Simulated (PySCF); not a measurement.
# One shape, several levels: AlH2I (SMILES [H][Al]([H])[I])

Wanted: a comparison of 6 runs (B2PLYP/STO-6G, PBE/STO-6G, MP2/STO-6G, BCCD(T)/STO-6G, NEVPT2(2,2)/STO-6G, CISD/STO-6G) of AlH2I. 

The calculation is run with PySCF 2.14.0.

5 further runs of the same task are left out: 5 set aside as unsound or not needed.

### Step 1. The system as given

AlH2I has 4 atoms, charge 0, and is taken as a singlet. SMILES: `[H][Al]([H])[I]`. Geometry: a GFN2-xTB relaxation, a rough one for these elements and not checked as a minimum.

Bond lengths: Al1–I4 2.507 Å, Al1–H2 1.536 Å, Al1–H3 1.536 Å. Angles: H2–Al1–I4 121.9°, H3–Al1–I4 121.9°, H2–Al1–H3 116.2°.

### Step 2. A single-point energy at B2PLYP/STO-6G (run 1)

input.py reads:

```python
from pyscf import gto, dft, mp

molecule = gto.M(
    atom='''
Al     0.113430     0.189630     0.001250
H      1.649170     0.216880     0.010570
H     -0.589150     1.555320    -0.022240
I     -1.173450    -1.961840     0.010420
''',
    basis='sto-6g',
    max_memory=1860,
    spin=0,
    verbose=3,
)

mf = dft.RKS(molecule, xc='0.53*HF + 0.47*B88, 0.73*LYP')
mf.conv_tol = 1e-10
mf.grids.level = 5
mf.kernel()
if not mf.converged:
    mf = mf.newton().run(mf.mo_coeff, mf.mo_occ)

pt = mp.MP2(mf, frozen=23).run()
e_tot = mf.e_tot + 0.27 * pt.e_corr
print('PT2 part  %.8f' % (0.27 * pt.e_corr))
print('Final energy', e_tot)
```

Run with:

```bash
$ OMP_NUM_THREADS=1 python input.py
```

Log:

```text
converged SCF energy = -7129.94769988778
E(RMP2) = -7129.99068072124  E_corr = -0.042980833462951
E(SCS-RMP2) = -7129.99688155104  E_corr = -0.0491816632656272
PT2 part  -0.01160483
Final energy -7129.95930471281
```

It took 9.9 s on 1 thread of Arm Neoverse N1, shared host; peak memory 0.28 GiB.

### Step 3. The energy at PBE/STO-6G (run 2)

input.xyz reads:

```xyz
4

Al     0.113430     0.189630     0.001250
H      1.649170     0.216880     0.010570
H     -0.589150     1.555320    -0.022240
I     -1.173450    -1.961840     0.010420
```

calc.py reads:

```python
from pyscf import gto, dft

mol = gto.M(
    atom='input.xyz',
    basis='sto-6g',
    verbose=4,
    max_memory=1860,
    charge=0,
)

mf = dft.RKS(mol)
mf.xc = 'pbe'
mf.conv_tol = 1e-10
mf.grids.level = 5
mf.kernel()
if not mf.converged:
    mf = mf.newton().run(mf.mo_coeff, mf.mo_occ)

energy = mf.e_tot
print('Final energy', energy)
```

Run with:

```bash
$ OMP_NUM_THREADS=1 python calc.py
```

Log:

```text
PySCF version 2.14.0

[... 71 lines left out ...]
converged SCF energy = -7129.89806628844
Final energy -7129.898066288436
```

Wall time 9.9 s (1 thread of Arm Neoverse N1, shared host); peak memory 0.28 GiB.

Runs 3 to 5 aren't shown in full; the table further down has their settings and results.

### Step 4. The energy at CISD/STO-6G (run 6)

start.xyz reads:

```xyz
4
AlH2I
Al     0.113430     0.189630     0.001250
H      1.649170     0.216880     0.010570
H     -0.589150     1.555320    -0.022240
I     -1.173450    -1.961840     0.010420
```

calc.py reads:

```python
from pyscf import gto, scf, ci

mol = gto.Mole()
mol.atom = 'start.xyz'
mol.basis = 'sto-6g'
mol.max_memory = 1860
mol.verbose = 3
mol.build()

mf = scf.RHF(mol)
mf.conv_tol = 1e-10
mf.kernel()
if not mf.converged:
    mf = mf.newton().run(mf.mo_coeff, mf.mo_occ)

cisd = ci.CISD(mf, frozen=23)
cisd.kernel()
e_final = cisd.e_tot
print('E = %.10f Eh' % e_final)
```

Run with:

```bash
$ OMP_NUM_THREADS=1 python calc.py
```

Log:

```text
converged SCF energy = -7127.82933933109
E(RCISD) = -7127.874589935248  E_corr = -0.04525060416002311
E = -7127.8745899352 Eh
```

Wall time 4.2 s (1 thread of Arm Neoverse N1, shared host); peak memory 0.11 GiB.

### Step 5. The series

```csv
run,level,frozen core orbitals,integration grid,energy (Eh),dipole moment (D) of the reference,HOMO energy (eV),LUMO energy (eV),wall time
1,B2PLYP/STO-6G,23,5,-7129.959305,2.87,-5.62,4.66,9.9 s
2,PBE/STO-6G,–,5,-7129.898066,2.61,-3.60,1.93,9.9 s
3,MP2/STO-6G,23,–,-7127.861515,3.09,-7.19,7.52,4.5 s
4,BCCD(T)/STO-6G,23,–,-7127.875990,–,–,–,4.8 s
5,"NEVPT2(2,2)/STO-6G",–,–,-7127.873978,3.09,-7.19,7.52,5.1 s
6,CISD/STO-6G,23,–,-7127.874590,3.09,-7.19,7.52,4.2 s
```

### Step 6. Results

| quantity | value |
| --- | --- |
| run 6: total energy | -7127.87459 Eh |
| run 6: dipole moment (Hartree–Fock density) | 3.09 D |
| run 6: HOMO energy (Hartree–Fock orbitals) | -7.19 eV |
| run 6: LUMO energy (Hartree–Fock orbitals) | 7.52 eV |
| run 6: HOMO–LUMO gap (Hartree–Fock orbitals) | 14.71 eV |
| run 6: correlation energy (23 core orbitals frozen) | -45.3 mEh |

Totals of different functionals can't be ranked against each other. In runs 1, 2, 3, 4, 5, 6 the basis is minimal, so the values are rough. In runs 1, 2, 3, 4, 5, 6 relativity is left out where basis or elements ask for it. All runs together took 38 s, the longest 9.9 s.
